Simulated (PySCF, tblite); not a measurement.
**C4H2F3NSSe: geometry, infrared bands and NMR shifts**

Aim: predict the infrared bands and NMR shifts of C4H2F3NSSe (`FC(F)(F)Sc1ccn[se]1`).

Programs: tblite 0.8.0 and PySCF 2.14.0, with density-fitted response routines of our own. Each step states its level of theory. These are calculated values for one molecule in the gas phase, unless marked as measured. Atoms count from 0, in the outputs and in this text.

## Step 1: The molecule as given

12 atoms, charge 0, multiplicity 1; geometry from: force field or distance geometry start.

Bonds of the start (Å): F0–C1 1.39, C1–F2 1.38, C1–F3 1.39, C1–S4 1.83, S4–C5 1.79, C5–C6 1.36, C6–C7 1.34, C7–N8 1.32, N8–Se9 1.93, Se9–C5 1.83, C6–H10 1.12, C7–H11 1.11.

## Step 2: Relaxing the molecule with GFN2-xTB

Job settings and geometry (Å):

```
{"job": {"kind": "relax", "xc": "GFN2-xTB", "basis": "xTB"}, "charge": 0, "multiplicity": 1}
F     -2.144200     1.819600     0.842200
C     -2.385800     0.507900     0.460800
F     -2.332600     0.322300    -0.901700
F     -3.643100     0.091500     0.876300
S     -1.150500    -0.623600     1.192600
C      0.457300    -0.291800     0.491200
C      1.092400    -0.799300    -0.598300
C      2.326200    -0.321400    -0.837500
N      2.778300     0.582400     0.004600
Se     1.470600     0.953100     1.380100
H      0.600400    -1.574200    -1.234600
H      2.932100    -0.667300    -1.701600
```

The run is started by

```sh
$ OMP_NUM_THREADS=1 python probes_run.py task.json out
```

One launch serves the whole session: the jobs run in the order shown.

Output:

```text
step      E/eV     max force
  0    -899.57726    4.524
  1    -899.99660    2.011
  2    -900.21082    1.300
  3    -900.32440    0.729
  4    -900.35152    0.436
  5    -900.36712    0.310
  6    -900.37336    0.281
  7    -900.37975    0.228
  8    -900.38455    0.218
  9    -900.38999    0.259
 10    -900.39560    0.258
 11    -900.40119    0.213
 12    -900.40635    0.238
 13    -900.41075    0.197
 14    -900.41369    0.126
 15    -900.41579    0.142
 16    -900.41807    0.152
 17    -900.42112    0.196
 18    -900.42472    0.220
 19    -900.42793    0.168
 20    -900.43034    0.130
 21    -900.43238    0.135
 22    -900.43472    0.156
 23    -900.43768    0.173
 24    -900.44104    0.169
 25    -900.44496    0.212
 26    -900.44982    0.235
 27    -900.45491    0.202
 28    -900.45851    0.184
 29    -900.46025    0.136
 30    -900.46126    0.111
 31    -900.46241    0.114
 32    -900.46364    0.102
 33    -900.46458    0.081
 34    -900.46515    0.088
 35    -900.46563    0.080
 36    -900.46612    0.063
 37    -900.46667    0.067
 38    -900.46718    0.052
 39    -900.46750    0.044
 40    -900.46767    0.033
 41    -900.46776    0.030
 42    -900.46783    0.024
 43    -900.46790    0.023
 44    -900.46799    0.026
 45    -900.46809    0.029
 46    -900.46821    0.040
 47    -900.46839    0.058
 48    -900.46873    0.081
 49    -900.46935    0.101
 50    -900.47029    0.104
 51    -900.47139    0.097
 52    -900.47248    0.096
 53    -900.47356    0.085
 54    -900.47515    0.121
 55    -900.47747    0.146
 56    -900.47987    0.159
 57    -900.47906    0.296
 58    -900.48273    0.132
 59    -900.48340    0.083
 60    -900.48412    0.061
 61    -900.48465    0.053
 62    -900.48490    0.028
 63    -900.48500    0.025
 64    -900.48514    0.022
 65    -900.48526    0.022
 66    -900.48533    0.022
 67    -900.48538    0.021
 68    -900.48544    0.020
 69    -900.48557    0.030
 70    -900.48583    0.054
 71    -900.48638    0.084
 72    -900.48754    0.117
 73    -900.48867    0.199
 74    -900.49055    0.163
 75    -900.49205    0.126
 76    -900.49349    0.166
 77    -900.49491    0.107
 78    -900.49614    0.095
 79    -900.49783    0.285
 80    -900.50001    0.201
 81    -900.50144    0.127
 82    -900.50328    0.248
 83    -900.50458    0.104
 84    -900.50526    0.096
 85    -900.50726    0.169
 86    -900.50845    0.112
 87    -900.51003    0.104
 88    -900.51138    0.147
 89    -900.51254    0.072
 90    -900.51361    0.067
 91    -900.51444    0.154
 92    -900.51546    0.082
 93    -900.51605    0.081
 94    -900.51748    0.082
 95    -900.51777    0.092
 96    -900.51885    0.120
 97    -900.51951    0.084
 98    -900.52022    0.078
 99    -900.52054    0.083
100    -900.52090    0.055
101    -900.52116    0.039
102    -900.52141    0.047
103    -900.52156    0.033
104    -900.52167    0.034
105    -900.52179    0.027
106    -900.52189    0.026
107    -900.52201    0.025
108    -900.52210    0.019
109    -900.52214    0.015
110    -900.52217    0.016
111    -900.52219    0.012
112    -900.52220    0.011
113    -900.52221    0.008
```

Relaxation path: (not every step is listed)

| step | energy from step 0 (eV) | largest force (eV/Å) |
| --- | --- | --- |
| 0 | 0.0000 | 4.5238 |
| 1 | -0.4193 | 2.0108 |
| 2 | -0.6336 | 1.2999 |
| 3 | -0.7471 | 0.7289 |
| 4 | -0.7743 | 0.4363 |
| 5 | -0.7899 | 0.3099 |
| 6 | -0.7961 | 0.2805 |
| 7 | -0.8025 | 0.2277 |
| 8 | -0.8073 | 0.2176 |
| 18 | -0.8475 | 0.2197 |
| 28 | -0.8813 | 0.1844 |
| 38 | -0.8899 | 0.0522 |
| 48 | -0.8915 | 0.0808 |
| 58 | -0.9055 | 0.1317 |
| 68 | -0.9082 | 0.0205 |
| 78 | -0.9189 | 0.0947 |
| 88 | -0.9341 | 0.1467 |
| 98 | -0.9430 | 0.0777 |
| 108 | -0.9448 | 0.0193 |
| 109 | -0.9449 | 0.0154 |
| 110 | -0.9449 | 0.0157 |
| 111 | -0.9449 | 0.0116 |
| 112 | -0.9449 | 0.0110 |
| 113 | -0.9449 | 0.0077 |

Close pairs (by a distance rule), those that changed most:

| bond | before (Å) | after (Å) | change (Å) |
| --- | --- | --- | --- |
| N8–Se9 | 1.934 | 1.766 | -0.168 |
| C1–F3 | 1.388 | 1.322 | -0.066 |
| C6–C7 | 1.345 | 1.409 | +0.065 |
| F0–C1 | 1.387 | 1.336 | -0.051 |
| C6–H10 | 1.117 | 1.075 | -0.042 |
| C1–F2 | 1.376 | 1.336 | -0.040 |
| C5–Se9 | 1.835 | 1.870 | +0.036 |
| C7–H11 | 1.111 | 1.078 | -0.032 |

The end geometry stands in the next job.

## Step 3: Infrared spectrum with GFN2-xTB

Job settings and geometry (Å):

```
{"job": {"kind": "ir", "xc": "GFN2-xTB", "basis": "xTB"}, "charge": 0, "multiplicity": 1}
F     -1.714957     1.144241     1.727927
C     -2.282782     0.552082     0.673408
F     -2.240070     1.434367    -0.328582
F     -3.552091     0.323677     0.965642
S     -1.447004    -1.010996     0.238643
C      0.154102    -0.360510    -0.087646
C      1.215789    -1.129839    -0.489563
C      2.376330    -0.352308    -0.676718
N      2.311251     0.930270    -0.459291
Se     0.693494     1.425329     0.047640
H      1.166221    -2.192432    -0.643283
H      3.320914    -0.764567    -0.994204
```

Output:

```text
mode    cm-1     km/mol
  1      12.1      0.01
  2      69.7      0.04
  3      96.6      1.47
  4     182.0      1.86
  5     190.4      4.48
  6     271.8      1.76
  7     290.4      1.43
  8     389.9      2.61
  9     401.6      5.79
 10     430.1     12.67
 11     475.4     14.67
 12     490.2     22.35
 13     510.2     11.50
 14     533.4      5.48
 15     613.1     46.65
 16     678.7     30.31
 17     765.9     38.20
 18     797.8     20.00
 19     854.9      0.52
 20     919.4      7.07
 21    1001.2    200.37
 22    1040.2    294.94
 23    1073.3      6.05
 24    1114.1    302.11
 25    1174.8      6.15
 26    1285.0      2.80
 27    1388.0     94.62
 28    1498.4      8.35
 29    3093.6     10.03
 30    3135.6      3.40
```

Which atoms move in the most intense modes:

| cm⁻¹ | km/mol | atoms |
| --- | --- | --- |
| 490 | 22.4 | F0 21 %, F2 21 %, F3 19 % |
| 613 | 46.6 | N8 53 %, C7 12 %, Se9 11 % |
| 679 | 30.3 | C1 25 %, F0 23 %, F2 23 %, F3 20 % |
| 766 | 38.2 | N8 40 %, C7 21 %, C5 17 %, C6 12 % |
| 1001 | 200.4 | C1 61 %, F0 14 %, F2 14 % |
| 1040 | 294.9 | C1 72 %, F2 14 %, F0 13 % |
| 1114 | 302.1 | C1 71 %, F3 26 % |
| 1388 | 94.6 | C6 39 %, C7 25 %, C5 24 %, N8 10 % |

## Step 4: Shielding tensors: PBE0/pcSseg-1

The job, as its differences from that of step 3:

```diff
@@ -1,2 +1,2 @@
-{"job": {"kind": "ir", "xc": "GFN2-xTB", "basis": "xTB"}, "charge": 0, "multiplicity": 1}
+{"job": {"kind": "nmr", "xc": "PBE0", "basis": "pcSseg-1"}, "charge": 0, "multiplicity": 1}
 F     -1.714957     1.144241     1.727927
```

Method: GIAO PBE0/pcSseg-1 NMR shielding, non-relativistic, gas phase.

Output:

```text
coarse grid: 60336 points
cycle   1  E = -3306.1687935445  dE =  1.044e+00  |g| = 1.191e+00  |ddm| = 3.866e+00
cycle   2  E = -3305.8200569490  dE =  3.487e-01  |g| = 1.761e+00  |ddm| = 1.774e+00
cycle   3  E = -3306.3339296447  dE = -5.139e-01  |g| = 3.247e-01  |ddm| = 1.429e+00
cycle   4  E = -3306.3502734732  dE = -1.634e-02  |g| = 1.979e-01  |ddm| = 4.465e-01
cycle   5  E = -3306.3593320906  dE = -9.059e-03  |g| = 4.082e-02  |ddm| = 1.984e-01
cycle   6  E = -3306.3596524930  dE = -3.204e-04  |g| = 1.655e-02  |ddm| = 5.352e-02
cycle   7  E = -3306.3597227518  dE = -7.026e-05  |g| = 3.593e-03  |ddm| = 1.865e-02
cycle   8  E = -3306.3597247462  dE = -1.994e-06  |g| = 8.853e-04  |ddm| = 3.972e-03
final grid: 126200 points
cycle   9  E = -3306.3596798516  dE =  2.315e-07  |g| = 1.400e-03  |ddm| = 2.701e-03
cycle  10  E = -3306.3596788083  dE =  1.043e-06  |g| = 2.545e-03  |ddm| = 3.833e-03
cycle  11  E = -3306.3596802992  dE = -1.491e-06  |g| = 3.191e-04  |ddm| = 2.393e-03
cycle  12  E = -3306.3596803213  dE = -2.219e-08  |g| = 6.563e-05  |ddm| = 3.147e-04
cycle  13  E = -3306.3596803224  dE = -1.087e-09  |g| = 1.001e-05  |ddm| = 6.946e-05
cycle  14  E = -3306.3596803225  dE = -2.456e-11  |g| = 4.903e-06  |ddm| = 1.612e-05
converged SCF energy = -3306.3596803225

GIAO shielding tensors (ppm)
atom      isotropic    diamagn.    paramagn.     s11        s22        s33       span
  0 F      223.953     476.116    -252.163    143.416    205.257    323.186    179.771
  1 C       44.774     246.912    -202.137     34.759     44.796     54.767     20.008
  2 F      224.127     476.127    -252.001    143.438    205.427    323.514    180.075
  3 F      239.249     466.998    -227.749    169.807    225.551    322.388    152.581
  4 S      301.883    1053.857    -751.974     79.113    335.709    490.826    411.713
  5 C       14.203     263.510    -249.307    -83.844     10.549    115.904    199.748
  6 C       63.140     250.539    -187.399    -13.030     58.552    143.898    156.928
  7 C       24.598     250.334    -225.736    -51.929     15.735    109.987    161.917
  8 N     -101.581     331.649    -433.230   -347.072   -152.407    194.736    541.809
  9 Se     704.028    2997.454   -2293.427    204.423    855.856   1051.805    847.382
 10 H       24.580      31.015      -6.435     21.295     23.067     29.377      8.082
 11 H       23.135      27.558      -4.424     19.545     23.440     26.419      6.874
```

It took 3.3 min on 1 thread of Intel Xeon at 2.50GHz, shared host; peak memory 0.94 GiB.

The references, computed at this level on geometries of the same kind, shield at (ppm): 1H TMS 31.72, 13C TMS 186.9, 19F CFCl3 170.9, 15N NH3 267.7, 77Se Me2Se 1758, 33S CS2 504. Their shielding less the atom's gives the shift. The references are single molecules in the gas phase, so shifts against H2O, NH3 or PH3 are not on the usual liquid scales. Atoms listed in one row are averaged.

| atoms | environment | σ (ppm) | δ (ppm) |
| --- | --- | --- | --- |
| C5 | aromatic carbon bearing sulfur | 14.2 | 172.7 |
| C7 | aromatic CH next to a ring nitrogen | 24.6 | 162.3 |
| C1 | CF3 carbon | 44.8 | 142.2 |
| C6 | aromatic CH | 63.1 | 123.8 |
| H11 | hydrogen on an aromatic CH next to a ring nitrogen | 23.13 | 8.58 |
| H10 | hydrogen on an aromatic CH | 24.58 | 7.14 |
| F0, F2, F3 | fluorine of an SCF3 group | 229.1 | -58.2 |
| S4 | sulfide sulfur | 302 | 202 |
| N8 | pyridine-type nitrogen of an azole | -101.6 | 369.3 |
| Se9 | selenium bonded to C, N, in a 5-membered ring | 704 | 1054 |

Charges from the same density, by scheme (e):

| atoms | Mulliken | IAO | Hirshfeld | ESP fit |
| --- | --- | --- | --- | --- |
| F0, F2, F3 | -0.24 | -0.26 | -0.08 | -0.11 |
| C1 | 0.65 | 0.70 | 0.24 | 0.35 |
| S4 | 0.24 | 0.21 | 0.04 | -0.01 |
| C5 | -0.46 | -0.31 | -0.07 | -0.21 |
| C6 | -0.08 | -0.23 | -0.09 | -0.12 |
| C7 | 0.20 | -0.02 | 0.00 | 0.05 |
| N8 | -0.53 | -0.47 | -0.21 | -0.39 |
| Se9 | 0.48 | 0.56 | 0.21 | 0.32 |

Mayer bond orders: F0–C1 0.99, C1–F2 0.99, C1–F3 1.04, C1–S4 1.01, S4–C5 0.96, C5–C6 1.49, C6–C7 1.25, C7–N8 1.58, N8–Se9 1.17, Se9–C5 1.12.

Ring of atoms C5, C6, C7, N8, Se9: NICS(0) -11.9, NICS(1) -10.4, NICS(1)zz -24.0 ppm.

## Step 5: Summary of results

```
                                 quantity                           value
strongest single infrared mode (GFN2-xTB)           1114 cm⁻¹, 302 km/mol
             zero-point energy (GFN2-xTB)                   35.4 kcal/mol
   13C shifts against TMS (PBE0/pcSseg-1)  172.7, 162.3, 142.2, 123.8 ppm
    1H shifts against TMS (PBE0/pcSseg-1)                  8.58, 7.14 ppm
 19F shifts against CFCl3 (PBE0/pcSseg-1)                       -58.2 ppm
   33S shifts against CS2 (PBE0/pcSseg-1)                         202 ppm
   15N shifts against NH3 (PBE0/pcSseg-1)                       369.3 ppm
77Se shifts against Me2Se (PBE0/pcSseg-1)                        1054 ppm
```

Relaxing lowered the energy by 0.945 eV in 113 steps; the bonded pair that moved most is N8–Se9, from 1.934 to 1.766 Å. No mode is imaginary among the 30: a minimum at this level. The strongest single mode, at 1114 cm⁻¹, moves mainly C1. GFN2-xTB is a fitted tight-binding method: band positions and strengths are rough. Its intensities can rank the bands wrongly. At PBE0/pcSseg-1: The largest span, 847 ppm, is at Se9, where the paramagnetic term is -2293 ppm. NICS(1)zz of -24 ppm above the planar ring from C5 marks a diatropic (aromatic) ring current. Spin-orbit coupling is left out, which matters for shieldings and couplings at and beside the heavy atoms.
